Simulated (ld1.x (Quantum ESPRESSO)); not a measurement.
# Lu: generating and testing an ultrasoft potential

Task: generate the file, and judge it by its errors in other configurations, its logarithmic derivatives, its ghosts and its cutoff.

Method: ld1.x (Quantum ESPRESSO) 7.5, PBE, scalar-relativistic.

15 further runs of the same task are left out: 10 that didn't finish, 5 set aside as unsound or not needed.

## Step 1: Settings

Typed settings, in words:

* element: lutetium (Lu, Z = 71)
* type: ultrasoft
* frozen core: [Xe]
* valence charge: 17
* reference configuration: 4f14 5d1 6s2 6p0
* partial waves: 6s (bound): rcut 3.25, rcutus 3.75 bohr; 6s channel at 3.6 Ry: rcut 3.25, rcutus 3.75 bohr; 6p (bound, empty): rcut 2.35, rcutus 3.20 bohr; 6p channel at 0.4 Ry: rcut 2.35, rcutus 3.20 bohr; 5d (bound): rcut 2.45, rcutus 3.10 bohr; 5d channel at 0.75 Ry: rcut 2.45, rcutus 3.10 bohr; 4f (bound): rcut 0.75, rcutus 0.90 bohr; 4f channel at -0.15 Ry: rcut 0.75, rcutus 0.90 bohr
* local potential: all-electron potential smoothed inside 1.95 bohr (lloc = -2)
* core correction: a·sin(br)/r model core inside 0.85 bohr
* augmentation charge: PSQ, inside the norm-conserving radii

The outer shells as boxes (Hund's rule for the drawing; the calculation is spin-unpolarised):

```
[Xe] core
4f [↑↓][↑↓][↑↓][↑↓][↑↓][↑↓][↑↓]
5d [↑ ][  ][  ][  ][  ]
6s [↑↓]
6p [  ][  ][  ]
```

An earlier all-electron run gives the scale for the radii.

All-electron outer shells of the reference configuration (PBE, scalar-relativistic, ld1.x):

```tsv
shell	level (eV)	outermost node (bohr)	outermost maximum (bohr)
5s	-61.06	0.57	1.04
5p	-31.66	0.61	1.19
4f	-9.62	–	0.47
6s	-4.66	1.41	3.08
5d	-1.75	0.68	1.84
6p	-1.34	1.73	4.26
```

## Step 2: Generation

Lu.in

```
 &input
   title='Lu', zed=71., rel=1, dft='PBE', iswitch=3,
   config='[Xe] 4f14 5d1 6s2 6p0',
   nld=4, rlderiv=4.05, eminld=-3.0, emaxld=5.0, deld=0.02
 /
 &inputp
   pseudotype=3, tm=.true., lloc=-2, rcloc=1.95,
   nlcc=.true., rcore=0.85,
   which_augfun='PSQ', rmatch_augfun_nc=.true.,
   file_pseudopw='Lu.UPF', file_wfcaegen='ae.wfc', file_wfcncgen='nc.wfc', file_beta='beta', file_chi='chi', file_wfcusgen='us.wfc'
 /
8
6S  1  0   2.00   0.00  3.25  3.75  0.0
6S  1  0   0.00   3.60  3.25  3.75  0.0
6P  2  1   0.00   0.00  2.35  3.20  0.0
6P  2  1   0.00   0.40  2.35  3.20  0.0
5D  3  2   1.00   0.00  2.45  3.10  0.0
5D  3  2   0.00   0.75  2.45  3.10  0.0
4F  4  3  14.00   0.00  0.75  0.90  0.0
4F  4  3   0.00  -0.15  0.75  0.90  0.0
 &test
   configts(1)='4f14 5d1 6s2 6p0'
 /
```

Command:

```bash
$ ld1.x < Lu.in > Lu.out
```

The output, Lu.out (without the banner and most projector matrices):

```text
     Program LD1 v.7.5
     --------------------------- All-electron run ----------------------------

     Lu
     scalar relativistic calculation

     atomic number is 71.00
     dft =PBE   lsd =0 sic =0 latt =0  beta=0.20 tr2=1.0E-14
     Exchange-correlation= PBE
                           (   1   4   3   4   0   0   0)
     mesh =1271 r(mesh) = 100.71756 a.u. xmin = -7.00 dx = 0.01250
     1 Ry =  13.60569312 eV, c = 137.03599908

     n l     nl                  e(Ry)          e(Ha)          e(eV)
     1 0     1S 1( 2.00)     -4648.5360     -2324.2680    -63246.5547
     2 0     2S 1( 2.00)      -791.2845      -395.6422    -10765.9736
     2 1     2P 1( 6.00)      -696.0548      -348.0274     -9470.3078
     3 0     3S 1( 2.00)      -179.3236       -89.6618     -2439.8215
     3 1     3P 1( 6.00)      -150.7516       -75.3758     -2051.0794
     4 0     4S 1( 2.00)       -35.6988       -17.8494      -485.7065
     4 1     4P 1( 6.00)       -26.3256       -13.1628      -358.1779
     3 2     3D 1(10.00)      -116.4756       -58.2378     -1584.7315
     5 0     5S 1( 2.00)        -4.4877        -2.2439       -61.0585
     5 1     5P 1( 6.00)        -2.3270        -1.1635       -31.6611
     4 2     4D 1(10.00)       -14.1055        -7.0527      -191.9148
     4 3     4F 1(14.00)        -0.7073        -0.3537        -9.6238
     5 2     5D 1( 1.00)        -0.1286        -0.0643        -1.7493
     6 0     6S 1( 2.00)        -0.3424        -0.1712        -4.6591
     6 1     6P 1( 0.00)        -0.0988        -0.0494        -1.3448

     final scf error:  8.3E-15 reached in  37 iterations

     Etot =  -29126.697660 Ry,  -14563.348830 Ha, -396288.910042 eV

     Ekin =   31830.985536 Ry,   15915.492768 Ha,  433082.621009 eV
     Encl =  -71781.075823 Ry,  -35890.537911 Ha, -976631.289685 eV
     Eh   =   11423.681959 Ry,    5711.840979 Ha,  155427.111063 eV
     Exc  =    -600.289331 Ry,    -300.144666 Ha,   -8167.352428 eV

     normalization and overlap integrals

     s(1S/1S) =  1.000000  <r> =   0.0193  <r2> =    0.0005  r(max) =   0.0121
     s(2S/2S) =  1.000000  <r> =   0.0818  <r2> =    0.0079  r(max) =   0.0689
     s(2P/2P) =  1.000000  <r> =   0.0729  <r2> =    0.0065  r(max) =   0.0564
     s(3S/3S) =  1.000000  <r> =   0.2126  <r2> =    0.0517  r(max) =   0.1969
     s(3P/3P) =  1.000000  <r> =   0.2123  <r2> =    0.0523  r(max) =   0.1920
     s(4S/4S) =  1.000000  <r> =   0.4779  <r2> =    0.2579  r(max) =   0.4437
     s(4P/4P) =  1.000000  <r> =   0.5078  <r2> =    0.2935  r(max) =   0.4664
     s(3D/3D) =  1.000000  <r> =   0.1925  <r2> =    0.0434  r(max) =   0.1572
     s(5S/5S) =  1.000000  <r> =   1.1711  <r2> =    1.5453  r(max) =   1.0380
     s(5P/5P) =  1.000000  <r> =   1.3946  <r2> =    2.2180  r(max) =   1.1910
     s(4D/4D) =  1.000000  <r> =   0.5475  <r2> =    0.3481  r(max) =   0.4782
     s(4F/4F) =  1.000000  <r> =   0.7246  <r2> =    0.7011  r(max) =   0.4664
     s(5D/5D) =  1.000000  <r> =   2.9304  <r2> =   11.0633  r(max) =   1.8447
     s(6S/6S) =  1.000000  <r> =   3.6444  <r2> =   15.1664  r(max) =   3.0797
     s(6P/6P) =  1.000000  <r> =   5.3952  <r2> =   33.9240  r(max) =   4.2623

     ------------------------ End of All-electron run ------------------------

     --------------------- Generating US pseudopotential ---------------------

      Generating local potential from pseudized AE potential:
      Matching radius rcloc =   1.9500
      Enforcing V''(0)=0 (lloc=-2)

      Local pseudo, rcloc= 1.939 Estimated cut-off energy=     8.56 Ry

      Computing core charge for nlcc:

       r > 0.86 : true rho core
       r < 0.86 : rho core = a sin(br)/r    a=  21.26  b=   2.81

      Integrated core pseudo-charge :  14.72
      Wfc-us  6S rcutus= 3.715  Estimated cut-off energy=     3.44 Ry
      Wfc-us  6S rcutus= 3.715  Estimated cut-off energy=     4.85 Ry
      Wfc-us  6P rcutus= 3.197  Estimated cut-off energy=     6.86 Ry
      Wfc-us  6P rcutus= 3.197  Estimated cut-off energy=     7.44 Ry
      Wfc-us  5D rcutus= 3.118  Estimated cut-off energy=    11.76 Ry
      Wfc-us  5D rcutus= 3.118  Estimated cut-off energy=    20.91 Ry
      Wfc-us  4F rcutus= 0.893  Estimated cut-off energy=   197.31 Ry
      Wfc-us  4F rcutus= 0.893  Estimated cut-off energy=   200.92 Ry

     Q pseudized with Bessel functions
     Expected ecutrho=    1047.5143 due to l1=  3   l2=  3

     ------------------- End of pseudopotential generation -------------------

     [... the all-electron block is printed once more ...]


     Computing logarithmic derivative in   4.02929
     Computing logarithmic derivative in   4.02929
     Computing the partial wave expansion
     R is outside the sphere for l=    0 j= 0.00
     R is outside the sphere for l=    0 j= 0.00
     R is outside the sphere for l=    1 j= 0.00
     R is outside the sphere for l=    1 j= 0.00
     R is outside the sphere for l=    2 j= 0.00
     R is outside the sphere for l=    2 j= 0.00
     R is outside the sphere for l=    3 j= 0.00
     R is outside the sphere for l=    3 j= 0.00

     ---------------------- Testing the pseudopotential ----------------------

     Lu
     scalar relativistic calculation

     atomic number is 71.00   valence charge is 17.00
     dft =PBE   lsd =0 sic =0 latt =0  beta=0.20 tr2=1.0E-14
     mesh =1271 r(mesh) = 100.71756 xmin = -7.00 dx = 0.01250

     n l     nl             e AE (Ry)        e PS (Ry)    De AE-PS (Ry)
     4 3     4F   1(14.00)       -0.70733       -0.70733        0.00000
     3 2     5D   1( 1.00)       -0.12857       -0.12857        0.00000
     1 0     6S   1( 2.00)       -0.34244       -0.34244        0.00000
     2 1     6P   1( 0.00)       -0.09884       -0.09884       -0.00000

     eps = 9.1E-17  iter =  6

     Etot =  -29126.697660 Ry,  -14563.348830 Ha, -396288.910042 eV
     Etotps =  -313.641817 Ry,    -156.820908 Ha,   -4267.314312 eV

     Ekin =     249.624041 Ry,     124.812021 Ha,    3396.308100 eV
     Encl =    -598.283502 Ry,    -299.141751 Ha,   -8140.061722 eV
     Ehrt =     284.440957 Ry,     142.220479 Ha,    3870.016379 eV
     Ecxc =     -70.620797 Ry,     -35.310398 Ha,    -960.844889 eV
     (Ecc =     -24.397545 Ry,     -12.198772 Ha,    -331.945510 eV)
     Epseu=    -178.802517 Ry,     -89.401259 Ha,   -2432.732180 eV

     ---------------------- End of pseudopotential test ----------------------
```

Wall time 2.7 s (1 thread of Neoverse-V1, shared host). (Generation and the later configuration tests together.)

All-electron and pseudo partial waves u(r) = r·R(r), from the program's wave files:

```csv
r (bohr),5d AE,5d PS
0.188,0.0756,0.0014
0.375,-0.2243,0.0109
0.562,-0.1433,0.0348
0.750,0.0799,0.0769
0.938,0.2811,0.1368
1.125,0.4241,0.2101
1.312,0.5149,0.2905
1.500,0.5661,0.3702
1.688,0.5893,0.4405
1.875,0.5939,0.4949
2.062,0.5869,0.5301
2.250,0.5725,0.5459
2.438,0.5538,0.5446
2.625,0.5330,0.5313
2.812,0.5110,0.5111
3.000,0.4885,0.4885
3.188,0.4657,0.4657
3.375,0.4431,0.4431
3.562,0.4207,0.4207
3.750,0.3984,0.3984
3.938,0.3767,0.3767
4.125,0.3556,0.3556
4.312,0.3351,0.3351
4.500,0.3152,0.3152
4.688,0.2962,0.2962
4.875,0.2781,0.2781
```

## Step 3: Configuration tests

Lu.test.in

```
 &input
   title='Lu', zed=71., rel=1, dft='PBE', iswitch=2,
   config='[Xe] 4f14 5d1 6s2 6p0'
 /
 &test
   file_pseudo='Lu.UPF', nconf=8,
   configts(1)='4f14 5d1 6s2 6p0',
   configts(2)='4f14 5d1 6s1 6p0',
   configts(3)='4f14 5d1 6s0 6p0',
   configts(4)='4f14 5d0 6s0 6p0',
   configts(5)='4f14 5d1 6s0 6p1',
   configts(6)='4f14 5d0 6s2 6p0',
   configts(7)='4f13 5d2 6s1 6p0',
   configts(8)='4f13 5d0 6s0 6p0'
 /
```

Command:

```bash
$ ld1.x < Lu.test.in > Lu.test.out
```

Lu.test.out, the pseudopotential blocks, each with the warnings that came before it:

```text
     ---------------------- Testing the pseudopotential ----------------------

     Lu
     scalar relativistic calculation

     atomic number is 71.00   valence charge is 17.00
     dft =PBE   lsd =0 sic =0 latt =0  beta=0.20 tr2=1.0E-14
     mesh =1271 r(mesh) = 100.71756 xmin = -7.00 dx = 0.01250

     n l     nl             e AE (Ry)        e PS (Ry)    De AE-PS (Ry)
     4 3     4F   1(14.00)       -0.70733       -0.70733        0.00000
     3 2     5D   1( 1.00)       -0.12857       -0.12857        0.00000
     1 0     6S   1( 2.00)       -0.34244       -0.34244        0.00000
     2 1     6P   1( 0.00)       -0.09884       -0.09884       -0.00000

     eps = 1.1E-16  iter =  6

     Etot =  -29126.697660 Ry,  -14563.348830 Ha, -396288.910042 eV
     Etotps =  -313.641817 Ry,    -156.820908 Ha,   -4267.314310 eV

     Ekin =     249.624041 Ry,     124.812021 Ha,    3396.308102 eV
     Encl =    -598.283501 Ry,    -299.141751 Ha,   -8140.061722 eV
     Ehrt =     284.440957 Ry,     142.220479 Ha,    3870.016379 eV
     Ecxc =     -70.620797 Ry,     -35.310398 Ha,    -960.844889 eV
     (Ecc =     -24.397545 Ry,     -12.198772 Ha,    -331.945510 eV)
     Epseu=    -178.802517 Ry,     -89.401259 Ha,   -2432.732180 eV

     ---------------------- End of pseudopotential test ----------------------

     ---------------------- Testing the pseudopotential ----------------------

     Lu
     [...]
     n l     nl             e AE (Ry)        e PS (Ry)    De AE-PS (Ry)
     4 3     4F   1(14.00)       -1.20018       -1.19348       -0.00669  !
     3 2     5D   1( 1.00)       -0.57837       -0.57871        0.00033
     1 0     6S   1( 1.00)       -0.75043       -0.75155        0.00112
     2 1     6P   1( 0.00)       -0.44222       -0.44200       -0.00022

     eps = 2.4E-16  iter = 14

     Etot =  -29126.156336 Ry,  -14563.078168 Ha, -396281.544964 eV
     Etotps =  -313.099925 Ry,    -156.549963 Ha,   -4259.941502 eV
     dEtot_ae =       0.541323 Ry
     dEtot_ps =       0.541891 Ry,   Delta E=      -0.000568 Ry

     [...]
     ---------------------- End of pseudopotential test ----------------------

     ---------------------- Testing the pseudopotential ----------------------

     Lu
     [...]
     n l     nl             e AE (Ry)        e PS (Ry)    De AE-PS (Ry)
     4 3     4F   1(14.00)       -1.78679       -1.77141       -0.01539  !
     3 2     5D   1( 1.00)       -1.10711       -1.11107        0.00395
     1 0     6S   1( 0.00)       -1.21097       -1.21688        0.00591  !
     2 1     6P   1( 0.00)       -0.83773       -0.83902        0.00129

     eps = 5.6E-15  iter = 10

     Etot =  -29125.180370 Ry,  -14562.590185 Ha, -396268.266270 eV
     Etotps =  -312.120419 Ry,    -156.060209 Ha,   -4246.614637 eV
     dEtot_ae =       1.517289 Ry
     dEtot_ps =       1.521398 Ry,   Delta E=      -0.004109 Ry

     [...]
     ---------------------- End of pseudopotential test ----------------------

     ---------------------- Testing the pseudopotential ----------------------

     Lu
     [...]
     n l     nl             e AE (Ry)        e PS (Ry)    De AE-PS (Ry)
     4 3     4F   1(14.00)       -2.66105       -2.70022        0.03918  !
     3 2     5D   1( 0.00)       -1.84397       -1.87420        0.03023  !
     1 0     6S   1( 0.00)       -1.80314       -1.80756        0.00442
     2 1     6P   1( 0.00)       -1.33444       -1.35218        0.01774  !

     eps = 1.4E-16  iter =  7

     Etot =  -29123.713530 Ry,  -14561.856765 Ha, -396248.308892 eV
     Etotps =  -310.638820 Ry,    -155.319410 Ha,   -4226.456452 eV
     dEtot_ae =       2.984130 Ry
     dEtot_ps =       3.002997 Ry,   Delta E=      -0.018868 Ry

     [...]
     ---------------------- End of pseudopotential test ----------------------

     ---------------------- Testing the pseudopotential ----------------------

     Lu
     [...]
     n l     nl             e AE (Ry)        e PS (Ry)    De AE-PS (Ry)
     4 3     4F   1(14.00)       -1.30701       -1.28298       -0.02402  !
     3 2     5D   1( 1.00)       -0.65993       -0.66214        0.00221
     1 0     6S   1( 0.00)       -0.81108       -0.81527        0.00419
     2 1     6P   1( 1.00)       -0.49521       -0.49523        0.00002

     eps = 2.2E-15  iter = 11

     Etot =  -29125.844210 Ry,  -14562.922105 Ha, -396277.298270 eV
     Etotps =  -312.785023 Ry,    -156.392512 Ha,   -4255.657043 eV
     dEtot_ae =       0.853449 Ry
     dEtot_ps =       0.856793 Ry,   Delta E=      -0.003344 Ry

     [...]
     ---------------------- End of pseudopotential test ----------------------

     Warning: n=4, l=3 expected 0 nodes, found 1
     ---------------------- Testing the pseudopotential ----------------------

     Lu
     [...]
     n l     nl             e AE (Ry)        e PS (Ry)    De AE-PS (Ry)
     4 3     4F   1(14.00)       -1.35774       -1.45263        0.09489  !
     3 2     5D   1( 0.00)       -0.67506       -0.70572        0.03067  !
     1 0     6S   1( 2.00)       -0.81217       -0.81559        0.00341
     2 1     6P   1( 0.00)       -0.48209       -0.48759        0.00550  !

     eps = 2.6E-15  iter = 12

     Etot =  -29126.311403 Ry,  -14563.155701 Ha, -396283.654753 eV
     Etotps =  -313.245378 Ry,    -156.622689 Ha,   -4261.920492 eV
     dEtot_ae =       0.386257 Ry
     dEtot_ps =       0.396438 Ry,   Delta E=      -0.010182 Ry

     [...]
     ---------------------- End of pseudopotential test ----------------------

     ---------------------- Testing the pseudopotential ----------------------

     Lu
     [...]
     n l     nl             e AE (Ry)        e PS (Ry)    De AE-PS (Ry)
     4 3     4F   1(13.00)       -1.73923       -1.82766        0.08843  !
     3 2     5D   1( 2.00)       -0.68225       -0.71175        0.02950  !
     1 0     6S   1( 1.00)       -0.79500       -0.76886       -0.02614  !
     2 1     6P   1( 0.00)       -0.46395       -0.47523        0.01129  !

     eps = 7.6E-15  iter = 15

     Etot =  -29125.317837 Ry,  -14562.658919 Ha, -396270.136606 eV
     Etotps =  -312.229869 Ry,    -156.114935 Ha,   -4248.103786 eV
     dEtot_ae =       1.379822 Ry
     dEtot_ps =       1.411947 Ry,   Delta E=      -0.032125 Ry

     [...]
     ---------------------- End of pseudopotential test ----------------------

     Warning: n=3, l=2 expected 0 nodes, found 1
     ---------------------- Testing the pseudopotential ----------------------

     Lu
     [...]
     n l     nl             e AE (Ry)        e PS (Ry)    De AE-PS (Ry)
     4 3     4F   1(13.00)       -4.23056       -4.50304        0.27248  !
     3 2     5D   1( 0.00)       -2.83959       -3.00993        0.17034  !
     1 0     6S   1( 0.00)       -2.55530       -2.44826       -0.10704  !
     2 1     6P   1( 0.00)       -1.98742       -2.08016        0.09274  !

     eps = 7.5E-15  iter =  8

     Etot =  -29120.279998 Ry,  -14560.139999 Ha, -396201.593307 eV
     Etotps =  -307.059937 Ry,    -153.529969 Ha,   -4177.763277 eV
     dEtot_ae =       6.417662 Ry
     dEtot_ps =       6.581880 Ry,   Delta E=      -0.164218 Ry

     [...]
     ---------------------- End of pseudopotential test ----------------------
```

Energies count from the reference configuration 4f14 5d1 6s2 6p0; the error is all-electron less pseudo. A star marks tests that logged a warning.

```tsv
valence configuration	charge	ΔE all-electron (eV)	error AE − PS (meV)
4f14 5d1 6s1 6p0	+1	7.365	-7.7
4f14 5d1 6s0 6p0	+2	20.644	-56
4f14 5d0 6s0 6p0	+3	40.601	-257
4f14 5d1 6s0 6p1	+1	11.612	-45
4f14 5d0 6s2 6p0 *	+1	5.255	-139
4f13 5d2 6s1 6p0	+1	18.773	-437
4f13 5d0 6s0 6p0 *	+4	87.317	-2234
```

## Step 4: Does it scatter like the atom?

Taken from the files of the generation run. The phase is arctan(r·u′/u) with u = r·R, unwrapped, with energies in Ry. A pole is an energy at which the radial function vanishes at the test radius. The pseudo phase is shifted by a multiple of π to meet the all-electron one at the reference energy. Levels narrower than the energy grid can be missing from the poles. Left out: s, where the overlap operator is not positive , so their phases aren't trusted. The last column is the largest difference on the grid between −1 and +1 Ry.

| channel | radius (bohr) | reference (Ry) | poles AE | poles PS | window around the reference with phases within 0.05 rad (Ry) | largest difference near zero (rad) |
| --- | --- | --- | --- | --- | --- | --- |
| p | 4.03 | -0.10 | -2.33, 0.95, 4.66 | -0.75, 0.95, 4.97 | -0.7 to 2.2 | 3.132 |
| d | 4.03 | -0.13 | 0.06, 2.40 | 0.06, 1.98, 4.25 | below 1.7 | 0.002 |
| f | 4.03 | -0.71 | -0.71, 1.84, 4.74 | -0.71, 1.84, 4.77 | below 3.1 | 0.000 |

Phases (rad) along the scan:

```csv
E (Ry),p AE,p PS,d AE,d PS
-3.00,1.417,1.419,1.426,1.426
-2.52,1.397,1.403,1.413,1.412
-2.04,-1.755,1.381,1.394,1.394
-1.56,-1.792,1.347,1.367,1.366
-1.08,-1.852,1.286,1.321,1.320
-0.60,-1.996,-1.993,1.204,1.202
-0.12,-2.808,-2.808,-0.967,-0.967
0.36,-4.432,-4.432,-1.810,-1.811
0.84,-4.683,-4.683,-2.406,-2.406
1.32,-4.793,-4.791,-4.256,-4.291
1.80,-4.911,-4.901,-4.585,-4.641
2.28,-5.224,-5.149,-4.693,-4.872
2.76,-7.078,-6.683,-4.764,-7.393
3.24,-7.634,-7.562,-4.843,-7.739
3.72,-7.756,-7.721,-5.003,-7.811
4.20,-7.815,-7.790,-6.129,-7.851
4.68,-7.855,-7.833,-7.550,-7.880
```

## Step 5: Plane-wave convergence, by spherical Bessel functions

A separate test, outside the generator: the pseudo-atom's Hamiltonian at the reference potential is diagonalised in spherical Bessel functions j_l(qr) that vanish at 20 bohr, with q² up to the cutoff.

No cutoffs are read. The overlap operator is not positive in s (lowest eigenvalue -0.012), so the test is not defined there. Ghost test: ghost state, bound below the all-electron valence or empty levels of the same l: p at -10.1 eV (s not tested).

## Step 6: Outcome

```
                                                quantity                                                            value
                                                 cutoffs                                                   not determined
                                            bound ghosts                                                   p at -10.10 eV
                            largest test error (AE − PS)  -2234 meV, for 4f13 5d0 6s0 6p0 (one of 2 tests with a warning)
largest phase difference near zero energy, channels read                                                        3.132 rad
         lowest eigenvalue of the overlap (Bessel basis)                                                       -0.012 (s)
               density cutoff estimated by the generator                                                          1048 Ry
```

It has a bound ghost (p), a state that the atom doesn't have, and that rules the file out. The overlap operator is not positive definite in s, so a plane-wave run would break down once the basis is large enough. The worst unpolarised test, 4f13 5d0 6s0 6p0, is off by 2234 meV on 87.3 eV; by total energies transferability rates as poor. That test lies far up in energy; among those under 40 eV, nearer to bonding, the largest error is 437 meV. No cutoffs are read. Of the channels read, p scatters worst near zero energy, by up to 3.13 rad. A step near π is an extra or missing state, not a misfit of shape. The pseudo curves have poles with no partner nearby in the atom's: p at -0.75 Ry, d at 1.98 Ry. At positive energy that is a spurious or a displaced resonance. All of this concerns the isolated atom, not yet a solid.
